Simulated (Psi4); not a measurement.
**CuPH4 (Cu(PH3)H): PBE/6-31G(d) (spherical functions, sweep point 7)**

Aim: the vertical ionisation energy of CuPH4 (Cu(PH3)H) at PBE/6-31G* (spherical functions, sweep point 7), from 2 runs. Input form: a Python script.

The calculation is run with Psi4 1.11.

4 further runs of the same task are left out: 4 set aside as unsound or not needed.

## Step 1: The structure to begin with

CuPH4 has 6 atoms, charge 0, and is taken as a singlet. As SMILES, `[H][Cu]<-[PH3]`. Geometry: a GFN2-xTB relaxation, a rough one for these elements and not checked as a minimum.

Bond lengths: Cu1–P2 2.233 Å, P2–H3 1.384 Å, P2–H4 1.384 Å, P2–H5 1.383 Å, Cu1–H6 1.489 Å. Angles: Cu1–P2–H3 121.5°, Cu1–P2–H4 121.4°, Cu1–P2–H5 122.2°, P2–Cu1–H6 179.7°, H3–P2–H4 94.9°, H3–P2–H5 95.0°, H4–P2–H5 94.9°.

## Step 2: A single-point energy at PBE/6-31G(d) (spherical functions, sweep point 7)

Contents of cuh4p.py:

```python
import psi4

psi4.set_memory(1600000000)
psi4.set_num_threads(1)
psi4.set_output_file('run.log', False)

m = psi4.geometry("""
Cu     0.00459203     0.02186413    -3.03159314
P      0.00389284     0.00260782     1.18899678
H      1.44548931    -1.70583688     2.54718074
H     -2.18903985    -0.42286401     2.55101688
H      0.73943094     2.08238370     2.58994524
H     -0.00436527     0.02184523    -5.84554651
units bohr
symmetry c1
""")

psi4.set_options(dict(basis='6-31G*', puream=True, scf_type='pk', dft_radial_points=150, dft_spherical_points=974))

result = psi4.energy("PBE")
print('E =', round(result, 9))
for k, v in sorted(psi4.core.scalar_variables().items()):
    print(f'{k:45s} {v:18.10f}')
```

Launch:

```console
$ python cuh4p.py
```

run.log:

```text
[...]
  Running in c1 symmetry.
[...]
  Nuclear repulsion =  148.284566533657596
[...]
  Multiplicity = 1
[...]
  Nalpha       = 24
  Nbeta        = 24
[...]
    Number of basis functions: 60
[...]
   @RKS iter   1: -1980.35302704561741    1.05492e+00   5.54720e-02 DIIS/ADIIS
[...]
   @RKS iter  12: -1983.48303026299664   -3.91287e-09   2.52342e-07 DIIS
[...]
    Orbital Energies [Eh]
    ---------------------
    Doubly Occupied:
       1A   -321.461045     2A    -76.329984     3A    -38.265267
       4A    -33.569748     5A    -33.554650     6A    -33.554617
       7A     -6.341231     8A     -4.557753     9A     -4.557750
      10A     -4.554083    11A     -4.069170    12A     -2.623318
      13A     -2.594532    14A     -2.594476    15A     -0.636272
      16A     -0.388342    17A     -0.388068    18A     -0.344020
      19A     -0.235375    20A     -0.166637    21A     -0.165159
      22A     -0.165042    23A     -0.136884    24A     -0.136884
[...]
  @RKS Final Energy: -1983.48303026299664
   => Energetics <=
    Nuclear Repulsion Energy =            148.2845665336575962
    One-Electron Energy =               -3056.4658891310573381
    Two-Electron Energy =                1016.2139234498673659
    DFT Exchange-Correlation Energy =     -91.5156311154642168
    Empirical Dispersion Energy =           0.0000000000000000
    VV10 Nonlocal Energy =                  0.0000000000000000
    Total Energy =                      -1983.4830302629966354
[...]
 Multipole Moments:
 ------------------------------------------------------------------------------------
     Multipole            Electronic (a.u.)      Nuclear  (a.u.)        Total (a.u.)
 ------------------------------------------------------------------------------------
 L = 1.  Multiply by 2.5417464519 to convert [e a0] to [Debye]
 Dipole X            :          0.0160780           -0.0134622            0.0026158
 Dipole Y            :          0.0489533           -0.0531562           -0.0042029
 Dipole Z            :         -4.6037358            6.3051960            1.7014603
 Magnitude           :                                                    1.7014675
[...]
```

On the terminal:

```text
E = -1983.483030263
CURRENT ENERGY                                  -1983.4830302630
CURRENT REFERENCE ENERGY                        -1983.4830302630
DD SOLVATION ENERGY                                 0.0000000000
DFT FUNCTIONAL TOTAL ENERGY                     -1983.4830302630
DFT TOTAL ENERGY                                -1983.4830302630
DFT VV10 ENERGY                                     0.0000000000
DFT XC ENERGY                                     -91.5156311155
GRID ELECTRONS ALPHA                               23.9999999923
GRID ELECTRONS BETA                                23.9999999923
GRID ELECTRONS TOTAL                               47.9999999846
NUCLEAR REPULSION ENERGY                          148.2845665337
ONE-ELECTRON ENERGY                             -3056.4658891311
PCM POLARIZATION ENERGY                             0.0000000000
PE ENERGY                                           0.0000000000
SCF ITERATION ENERGY                            -1983.4830302630
SCF ITERATIONS                                     12.0000000000
SCF TOTAL ENERGY                                -1983.4830302630
TWO-ELECTRON ENERGY                              1016.2139234499
XC GRID RADIAL POINTS                             150.0000000000
XC GRID SPHERICAL POINTS                          974.0000000000
XC GRID TOTAL POINTS                           835810.0000000000
```

Wall time 21 s (1 thread of Intel Xeon Platinum 8488C (Sapphire Rapids), shared host); peak memory 0.89 GiB.

## Step 3: The doublet cation, same level

Contents of job.py:

```python
import psi4

psi4.set_memory(1600000000)
psi4.set_num_threads(1)
psi4.core.set_output_file('psi4.out', False)

geom = psi4.geometry("""
1 2
Cu     0.00459203     0.02186413    -3.03159314
P      0.00389284     0.00260782     1.18899678
H      1.44548931    -1.70583688     2.54718074
H     -2.18903985    -0.42286401     2.55101688
H      0.73943094     2.08238370     2.58994524
H     -0.00436527     0.02184523    -5.84554651
units au
symmetry c1
""")

psi4.set_options({
    'basis': '6-31G*',
    'reference': 'uks',
    'puream': True,
    'scf_type': 'pk',
    'dft_radial_points': 150,
    'dft_spherical_points': 974,
    'maxiter': 150,
})

energy_value, wavefunction = psi4.energy("pbe", molecule=geom, return_wfn=True)
print(f'pbe energy: {energy_value:.10f} Eh')
```

Launch:

```console
$ python job.py
```

psi4.out:

```text
[...]
  Running in c1 symmetry.
[...]
  Nuclear repulsion =  148.284566533657596
[...]
  Multiplicity = 2
[...]
  Nalpha       = 24
  Nbeta        = 23
[...]
    Number of basis functions: 60
[...]
   @UKS iter   1: -1979.74411226066854    1.66384e+00   5.56585e-02 ADIIS/DIIS
[...]
   @UKS iter  14: -1983.19067809948751   -3.52436e-08   8.21828e-07 DIIS
[...]
   @S^2 Observed:                7.506966884E-01
[...]
    Orbital Energies [Eh]
    ---------------------
    Alpha Occupied:
       1A   -321.773703     2A    -76.524073     3A    -38.582155
       4A    -33.893806     5A    -33.866006     6A    -33.865982
       7A     -6.539496     8A     -4.755314     9A     -4.755309
      10A     -4.752883    11A     -4.392651    12A     -2.962018
      13A     -2.909217    14A     -2.909162    15A     -0.832640
      16A     -0.591430    17A     -0.578753    18A     -0.578533
      19A     -0.506921    20A     -0.475332    21A     -0.475292
      22A     -0.467556    23A     -0.449110    24A     -0.449105
    Alpha Virtual:
      25A     -0.257269    26A     -0.257044    27A     -0.211460
[...]
  @UKS Final Energy: -1983.19067809948751
   => Energetics <=
    Nuclear Repulsion Energy =            148.2845665336575962
    One-Electron Energy =               -3043.7370147526044093
    Two-Electron Energy =                1003.5252004210208270
    DFT Exchange-Correlation Energy =     -91.2634303015615558
    Empirical Dispersion Energy =           0.0000000000000000
    VV10 Nonlocal Energy =                  0.0000000000000000
    Total Energy =                      -1983.1906780994875135
[...]
 Multipole Moments:
 ------------------------------------------------------------------------------------
     Multipole            Electronic (a.u.)      Nuclear  (a.u.)        Total (a.u.)
 ------------------------------------------------------------------------------------
 L = 1.  Multiply by 2.5417464519 to convert [e a0] to [Debye]
 Dipole X            :          0.0140702           -0.0134622            0.0006080
 Dipole Y            :          0.0494258           -0.0531562           -0.0037304
 Dipole Z            :         -5.4249425            6.3051960            0.8802536
 Magnitude           :                                                    0.8802617
[...]
```

Standard output:

```text
pbe energy: -1983.1906780995 Eh
```

It took 33 s on 1 thread of Intel Xeon Platinum 8488C (Sapphire Rapids), shared host; peak memory 0.89 GiB.

## Step 4: Results

Level: PBE/6-31G* (spherical functions, sweep point 7).

| quantity | value |
| --- | --- |
| singlet CuPH4: total energy | -1983.48303 Eh |
| singlet CuPH4: dipole moment | 4.32 D |
| singlet CuPH4: HOMO energy | -3.72 eV |
| singlet CuPH4: LUMO energy | -1.33 eV |
| singlet CuPH4: HOMO–LUMO gap | 2.40 eV |
| doublet cation: total energy | -1983.19068 Eh |
| doublet cation: HOMO energy (highest over α and β) | -11.81 eV |
| doublet cation: LUMO energy (lowest over α and β) | -11.59 eV |
| doublet cation: ⟨S²⟩ | 0.751 |
| vertical ionisation energy (to the doublet cation) | 7.955 eV |

In words: The vertical ionisation energy comes to 7.96 eV (768 kJ/mol). The negative HOMO energy of the first species, 3.72 eV, lies 4.23 eV below that difference.
